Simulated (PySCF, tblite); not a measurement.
# C₃H₆BrF₃Si₂: geometry, infrared bands and NMR shifts

Wanted: the infrared bands and NMR shifts of C₃H₆BrF₃Si₂ (`C[SiH2][Si@H](Br)C(F)=C(F)F`), by calculation.

Computed with tblite 0.8.0 and PySCF 2.14.0, with density-fitted response routines of our own, on a single molecule in the gas phase. Atoms are numbered from 0 throughout.

### Step 1. The starting structure

15 atoms, charge 0, multiplicity 1; geometry from: force field or distance geometry start.

Bonds of the start (Å): C0–Si1 1.84, Si1–Si2 2.33, Si2–Br3 2.21, Si2–C4 1.82, C4–F5 1.35, C4–C6 1.34, C6–F7 1.34, C6–F8 1.35, C0–H9 1.10, C0–H10 1.10, C0–H11 1.09, Si1–H12 1.48, Si1–H13 1.48, Si2–H14 1.48.

### Step 2. Geometry optimisation with GFN2-xTB

What the job is given:

```
{"job": {"kind": "relax", "xc": "GFN2-xTB", "basis": "xTB"}, "charge": 0, "multiplicity": 1}
C     -2.066000     1.054400     0.470500
Si    -1.350200     0.138900    -0.961900
Si     0.344100    -1.260900    -0.194700
Br    -0.472900    -2.677900     1.289400
C      1.618800    -0.232400     0.596900
F      1.347600     0.273100     1.815500
C      2.795600     0.073000     0.026700
F      3.126100    -0.379000    -1.194700
F      3.674200     0.847400     0.700800
H     -2.871200     1.731200     0.137800
H     -2.516800     0.375500     1.206400
H     -1.325400     1.661000     0.985800
H     -2.409100    -0.652500    -1.629800
H     -0.786800     1.097800    -1.944200
H      0.887400    -2.041500    -1.326500
```

Command:

```sh
$ OMP_NUM_THREADS=1 python probes_run.py task.json out
```

This one command runs all jobs of the session in turn.

Log:

```text
step      E/eV     max force
  0    -849.22226    2.307
  1    -849.36291    1.291
  2    -849.42172    0.903
  3    -849.46871    0.598
  4    -849.50140    0.331
  5    -849.50896    0.265
  6    -849.52104    0.239
  7    -849.52905    0.282
  8    -849.53764    0.254
  9    -849.54347    0.159
 10    -849.54780    0.138
 11    -849.55051    0.142
 12    -849.55226    0.128
 13    -849.55335    0.071
 14    -849.55403    0.053
 15    -849.55462    0.053
 16    -849.55522    0.072
 17    -849.55569    0.059
 18    -849.55597    0.040
 19    -849.55619    0.039
 20    -849.55645    0.043
 21    -849.55673    0.046
 22    -849.55694    0.032
 23    -849.55704    0.027
 24    -849.55711    0.024
 25    -849.55720    0.036
 26    -849.55732    0.040
 27    -849.55743    0.029
 28    -849.55751    0.021
 29    -849.55757    0.020
 30    -849.55763    0.027
 31    -849.55774    0.036
 32    -849.55787    0.037
 33    -849.55800    0.032
 34    -849.55810    0.027
 35    -849.55820    0.030
 36    -849.55833    0.037
 37    -849.55850    0.043
 38    -849.55871    0.045
 39    -849.55895    0.048
 40    -849.55923    0.051
 41    -849.55957    0.053
 42    -849.55998    0.064
 43    -849.56041    0.062
 44    -849.56084    0.080
 45    -849.56138    0.079
 46    -849.56197    0.052
 47    -849.56252    0.094
 48    -849.56302    0.067
 49    -849.56362    0.081
 50    -849.56441    0.097
 51    -849.56522    0.061
 52    -849.56621    0.110
 53    -849.56791    0.096
 54    -849.56678    0.283
 55    -849.56925    0.060
 56    -849.56993    0.052
 57    -849.56618    0.415
 58    -849.57095    0.065
 59    -849.57147    0.046
 60    -849.57045    0.247
 61    -849.57232    0.044
 62    -849.57263    0.040
 63    -849.57309    0.085
 64    -849.57340    0.051
 65    -849.57401    0.043
 66    -849.57452    0.063
 67    -849.57518    0.057
 68    -849.57571    0.065
 69    -849.57629    0.050
 70    -849.57682    0.047
 71    -849.57709    0.051
 72    -849.57753    0.053
 73    -849.57803    0.053
 74    -849.57844    0.061
 75    -849.57867    0.032
 76    -849.57880    0.043
 77    -849.57893    0.032
 78    -849.57912    0.039
 79    -849.57989    0.102
 80    -849.58052    0.091
 81    -849.58149    0.103
 82    -849.58278    0.147
 83    -849.58308    0.148
 84    -849.58389    0.044
 85    -849.58418    0.042
 86    -849.58454    0.065
 87    -849.58494    0.065
 88    -849.58529    0.056
 89    -849.58575    0.053
 90    -849.58621    0.042
 91    -849.58662    0.044
 92    -849.58698    0.043
 93    -849.58724    0.051
 94    -849.58740    0.048
 95    -849.58749    0.046
 96    -849.58754    0.029
 97    -849.58762    0.023
 98    -849.58766    0.019
 99    -849.58769    0.020
100    -849.58773    0.019
101    -849.58777    0.018
102    -849.58783    0.018
103    -849.58789    0.020
104    -849.58796    0.019
105    -849.58803    0.024
106    -849.58814    0.024
107    -849.58828    0.023
108    -849.58842    0.020
109    -849.58851    0.018
110    -849.58857    0.020
111    -849.58863    0.027
112    -849.58873    0.019
113    -849.58886    0.037
114    -849.58904    0.036
115    -849.58925    0.052
116    -849.58943    0.050
117    -849.58957    0.042
118    -849.58966    0.028
119    -849.58972    0.017
120    -849.58977    0.013
121    -849.58983    0.018
122    -849.58991    0.015
123    -849.58996    0.026
124    -849.58999    0.013
125    -849.59002    0.011
126    -849.59004    0.011
127    -849.59006    0.008
```

Relaxation path: (not every step is listed)

```tsv
step	energy from step 0 (eV)	largest force (eV/Å)
0	0.0000	2.3071
1	-0.1407	1.2909
2	-0.1995	0.9033
3	-0.2464	0.5976
4	-0.2791	0.3312
5	-0.2867	0.2650
6	-0.2988	0.2394
7	-0.3068	0.2824
8	-0.3154	0.2545
19	-0.3339	0.0385
30	-0.3354	0.0271
41	-0.3373	0.0532
52	-0.3439	0.1103
63	-0.3508	0.0851
74	-0.3562	0.0614
85	-0.3619	0.0420
96	-0.3653	0.0287
107	-0.3660	0.0233
118	-0.3674	0.0284
122	-0.3677	0.0147
123	-0.3677	0.0258
124	-0.3677	0.0135
125	-0.3678	0.0114
126	-0.3678	0.0106
127	-0.3678	0.0082
```

Distances of close pairs at the start and the end, largest changes first:

```tsv
bond	before (Å)	after (Å)	change (Å)
Si2–C4	1.819	1.906	+0.086
C0–Si1	1.845	1.896	+0.052
Si2–Br3	2.209	2.239	+0.031
C6–F8	1.351	1.325	-0.027
C4–C6	1.343	1.322	-0.021
Si2–H14	1.478	1.459	-0.019
Si1–H13	1.484	1.467	-0.017
C0–H9	1.103	1.087	-0.017
```

The next job starts from the end point, and lists it.

### Step 3. Vibrational analysis with GFN2-xTB

What the job is given:

```
{"job": {"kind": "ir", "xc": "GFN2-xTB", "basis": "xTB"}, "charge": 0, "multiplicity": 1}
C     -2.252946     0.929392     0.645534
Si    -1.530160     0.276549    -0.981440
Si     0.330094    -1.045229    -0.515917
Br    -0.111607    -2.521545     1.108666
C      1.691336     0.067928     0.218295
F      1.293095     1.290467     0.643067
C      2.976233    -0.233429     0.297498
F      3.444085    -1.407092    -0.112158
F      3.963052     0.523165     0.754494
H     -3.157640     1.504928     0.468908
H     -2.507288     0.116240     1.322062
H     -1.546762     1.577295     1.159497
H     -2.505329    -0.570854    -1.678022
H     -1.130257     1.374818    -1.867719
H      1.039681    -1.874646    -1.484677
```

Log:

```text
mode    cm-1     km/mol
  1      14.7      0.40
  2      26.6      0.27
  3      57.2      2.39
  4      68.1      2.91
  5      80.5      3.47
  6     116.6      2.03
  7     139.2      0.21
  8     152.5      9.61
  9     178.8     11.54
 10     257.3     12.93
 11     326.6     20.39
 12     358.8     11.18
 13     393.6     78.46
 14     436.7     10.57
 15     449.7      2.24
 16     477.3      1.59
 17     497.9     21.57
 18     547.8      2.47
 19     614.4    533.88
 20     630.4     21.65
 21     654.0     47.65
 22     687.3    171.06
 23     749.9     43.56
 24     779.7    184.15
 25     827.8     71.00
 26     834.1    245.13
 27    1006.0     80.43
 28    1146.2    131.77
 29    1185.7    209.85
 30    1368.0     14.84
 31    1466.2      1.10
 32    1470.7      2.69
 33    1731.6    338.60
 34    2225.4    326.24
 35    2228.9    260.77
 36    2286.3    226.99
 37    3023.5     19.49
 38    3029.1     13.33
 39    3034.9     10.75
```

Hardware: 1 thread of Arm Neoverse N1, shared host.

The strongest bands and the atoms that carry them (share of the mass-weighted mode):

```tsv
cm⁻¹	km/mol	atoms
614	533.9	H14 64 %, H12 13 %
780	184.2	H12 40 %, H13 40 %
834	245.1	H9 39 %, C0 15 %, H11 15 %, H10 10 %
1186	209.8	C6 72 %, F7 16 %
1732	338.6	C6 56 %, C4 41 %
2225	326.2	H12 90 %
2229	260.8	H13 91 %
2286	227.0	H14 97 %
```

### Step 4. NMR shieldings: PBE0/pcSseg-1

Same as in step 3 but for these lines:

```diff
@@ -1,2 +1,2 @@
-{"job": {"kind": "ir", "xc": "GFN2-xTB", "basis": "xTB"}, "charge": 0, "multiplicity": 1}
+{"job": {"kind": "nmr", "xc": "PBE0", "basis": "pcSseg-1"}, "charge": 0, "multiplicity": 1}
 C     -2.252946     0.929392     0.645534
```

Level: GIAO PBE0/pcSseg-1 NMR shielding, non-relativistic, gas phase.

Log:

```text
coarse grid: 66432 points
cycle   1  E = -3569.1973052435  dE = -1.743e-01  |g| = 1.020e+00  |ddm| = 3.698e+00
cycle   2  E = -3569.0735141230  dE =  1.238e-01  |g| = 1.206e+00  |ddm| = 1.330e+00
cycle   3  E = -3569.3077506502  dE = -2.342e-01  |g| = 2.519e-01  |ddm| = 9.684e-01
cycle   4  E = -3569.3169922741  dE = -9.242e-03  |g| = 6.428e-02  |ddm| = 2.034e-01
cycle   5  E = -3569.3176409886  dE = -6.487e-04  |g| = 2.305e-02  |ddm| = 6.902e-02
cycle   6  E = -3569.3177333746  dE = -9.239e-05  |g| = 5.350e-03  |ddm| = 2.059e-02
cycle   7  E = -3569.3177386268  dE = -5.252e-06  |g| = 1.896e-03  |ddm| = 5.831e-03
final grid: 137600 points
cycle   8  E = -3569.3176833380  dE =  1.194e-06  |g| = 3.028e-03  |ddm| = 4.353e-03
cycle   9  E = -3569.3176795298  dE =  3.808e-06  |g| = 5.052e-03  |ddm| = 6.440e-03
cycle  10  E = -3569.3176854065  dE = -5.877e-06  |g| = 3.491e-04  |ddm| = 4.159e-03
cycle  11  E = -3569.3176854320  dE = -2.545e-08  |g| = 3.604e-05  |ddm| = 3.062e-04
cycle  12  E = -3569.3176854322  dE = -1.710e-10  |g| = 8.813e-06  |ddm| = 3.404e-05
converged SCF energy = -3569.3176854322

GIAO shielding tensors (ppm)
atom      isotropic    diamagn.    paramagn.     s11        s22        s33       span
  0 C      197.989     252.988     -55.000    192.122    199.525    202.319     10.198
  1 Si     425.470     880.053    -454.583    399.076    411.897    465.438     66.362
  2 Si     361.562     878.681    -517.119    312.578    365.264    406.843     94.264
  3 Br    2718.102    3125.697    -407.595   2432.392   2833.674   2888.241    455.849
  4 C       44.939     256.614    -211.674     13.163     39.277     82.379     69.216
  5 F      385.355     474.939     -89.584    301.930    396.161    457.972    156.042
  6 C       14.006     250.683    -236.677    -60.444     47.284     55.179    115.622
  7 F      281.622     473.129    -191.506    246.136    282.113    316.618     70.482
  8 F      254.789     469.426    -214.637    204.578    275.870    283.918     79.340
  9 H       31.207      27.651       3.556     25.994     27.454     40.173     14.180
 10 H       31.026      30.568       0.458     25.274     30.368     37.437     12.163
 11 H       31.187      31.783      -0.596     25.603     29.743     38.215     12.612
 12 H       27.707      28.683      -0.976     24.194     25.452     33.475      9.281
 13 H       27.597      29.153      -1.556     24.277     25.220     33.293      9.016
 14 H       25.785      28.627      -2.842     22.469     23.494     31.390      8.921
```

Wall time 87 s (1 thread of Arm Neoverse N1, shared host); peak memory 0.93 GiB.

Shifts follow as δ = σ(reference) − σ, with reference shieldings (ppm) from runs at the same level and on the same kind of geometry: 1H TMS 31.72, 13C TMS 186.9, 29Si TMS 349.2, 19F CFCl3 170.9, 79Br HBr 2622. The references are single molecules in the gas phase, so shifts against H2O, NH3, PH3, H3PO4 or CFCl3 are not on the usual liquid scales and can be off by tens of ppm. Atoms listed in one row are averaged.

```tsv
atoms	environment	σ (ppm)	δ (ppm)	δ scaled to CDCl3
C6	fully substituted alkene carbon	14.0	172.9	166.9
C4	fully substituted alkene carbon	44.9	142.0	136.7
C0	methyl carbon bonded to Si	198.0	-11.1	-12.7
H14	hydrogen on a silicon bonded to C, Br, Si	25.78	5.93	–
H13	hydrogen on a silicon bonded to C, Si	27.60	4.12	–
H12	hydrogen on a silicon bonded to C, Si	27.71	4.01	–
H9, H10, H11	hydrogen on a methyl carbon bonded to Si	31.14	0.58	0.65
Si2	silicon bonded to C, Br, Si, H	361.6	-12.4	–
Si1	silicon bonded to C, Si, 2 H	425.5	-76.3	–
Br3	bromine bonded to Si	2718	-96	–
F8	vinylic fluorine	254.8	-83.8	–
F7	vinylic fluorine	281.6	-110.7	–
F5	vinylic fluorine	385.4	-214.4	–
```

The scaled column applies a straight-line fit of computed shieldings to shifts measured in CDCl3, with any fitted terms for Cl, Br or S neighbours, and one for carbons that bear F (root-mean-square error 0.16 ppm for H, 1.9 ppm for C).

Charges from the same density, by scheme (e):

```tsv
atoms	Mulliken	IAO	Hirshfeld	ESP fit
C0	-0.62	-0.70	-0.20	-0.66
Si1	0.34	0.49	0.27	0.56
Si2	0.59	0.55	0.24	-0.01
Br3	-0.36	-0.27	-0.12	-0.13
C4	-0.16	-0.09	-0.07	-0.03
F5	-0.28	-0.27	-0.08	-0.14
C6	0.60	0.53	0.16	0.35
F7	-0.24	-0.24	-0.05	-0.14
F8	-0.23	-0.23	-0.06	-0.12
```

Mayer bond orders: C0–Si1 0.96, Si1–Si2 0.89, Si2–Br3 0.92, Si2–C4 0.81, C4–F5 0.90, C4–C6 1.73, C6–F7 1.00, C6–F8 1.04.

### Step 5. Summary of results

| quantity | value |
| --- | --- |
| strongest single infrared mode (GFN2-xTB) | 614 cm⁻¹, 534 km/mol |
| zero-point energy (GFN2-xTB) | 50.8 kcal/mol |
| 13C shifts against TMS (PBE0/pcSseg-1) | 172.9, 142.0, -11.1 ppm |
| 1H shifts against TMS (PBE0/pcSseg-1, means over atoms taken as alike) | 5.93, 4.12, 4.01, 0.58 ppm |
| 29Si shifts against TMS (PBE0/pcSseg-1) | -12.4, -76.3 ppm |
| 79Br shifts against HBr (PBE0/pcSseg-1) | -96 ppm |
| 19F shifts against CFCl3 (PBE0/pcSseg-1) | -83.8, -110.7, -214.4 ppm |

In words: Relaxing lowered the energy by 0.368 eV in 127 steps; the close pair that moved most is Si2–C4, from 1.819 to 1.906 Å. All 39 modes are real, so the xTB geometry is a minimum. The strongest single mode, at 614 cm⁻¹, moves mainly H14. GFN2-xTB is a fitted tight-binding method: band positions and strengths are rough. Its intensities can rank the bands wrongly. At PBE0/pcSseg-1: The widest tensor belongs to Br3: span 456 ppm, with a paramagnetic part of -408 ppm. Spin-orbit coupling is left out, which matters for shieldings and couplings at and beside the heavy atoms.
